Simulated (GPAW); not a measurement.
Crystal: SiO.

```
Si O
1.0
     0.00000    2.43364    2.43364
     2.43364    0.00000    2.43364
     2.43364    2.43364    0.00000
Si O
1 1
Cartesian
  3.6505 3.6505 3.6505
  0.0000 0.0000 0.0000
```

The cell was built by a generator and needn't be a form met in nature.

| Quantity | Value |
| --- | --- |
| Program | GPAW 26.7.0 |
| Task | relaxation of cell and atoms |
| Functional | revPBE |
| Potentials or basis | the program's PAW data sets (release 1.2.1) made for this functional |
| Cutoff | 800 eV |
| Basis | pw |
| k mesh | 8 × 8 × 8 |
| Occupations | fermi-dirac, width 0.05 eV |
| Spin | no spin polarisation |

At the start: pressure 1.9 GPa; volume 14.41 Å³/atom.

How do energy, volume and symmetry change on relaxing?

Over 3 steps the energy falls by 2.8 meV/atom and the volume is 14.87 Å³/atom (+3.2 %); space group F-43m (No. 216, to 0.05 Å).

The path:
```csv
step,energy change (eV),largest force (eV/Å),pressure (GPa),volume (Å³)
1,0.0000,0.0000,1.88,28.83
2,-0.0012,0.0000,1.66,28.93
3,-0.0056,0.0000,-0.03,29.74
```

Final structure:
```
CELL_PARAMETERS angstrom
0.00000 2.45911 2.45911
2.45911 0.00000 2.45911
2.45911 2.45911 0.00000
ATOMIC_POSITIONS crystal
Si 0.75000 0.75000 0.75000
O 0.00000 0.00000 0.00000
```

Caveat: the real-space grid changes only in steps as the cell moves.

Cost: the revPBE cell relaxation behind this (2 atoms in its input) took 34 s (wall time) on one thread of Arm Neoverse V1. The host was shared, so the time is rough.
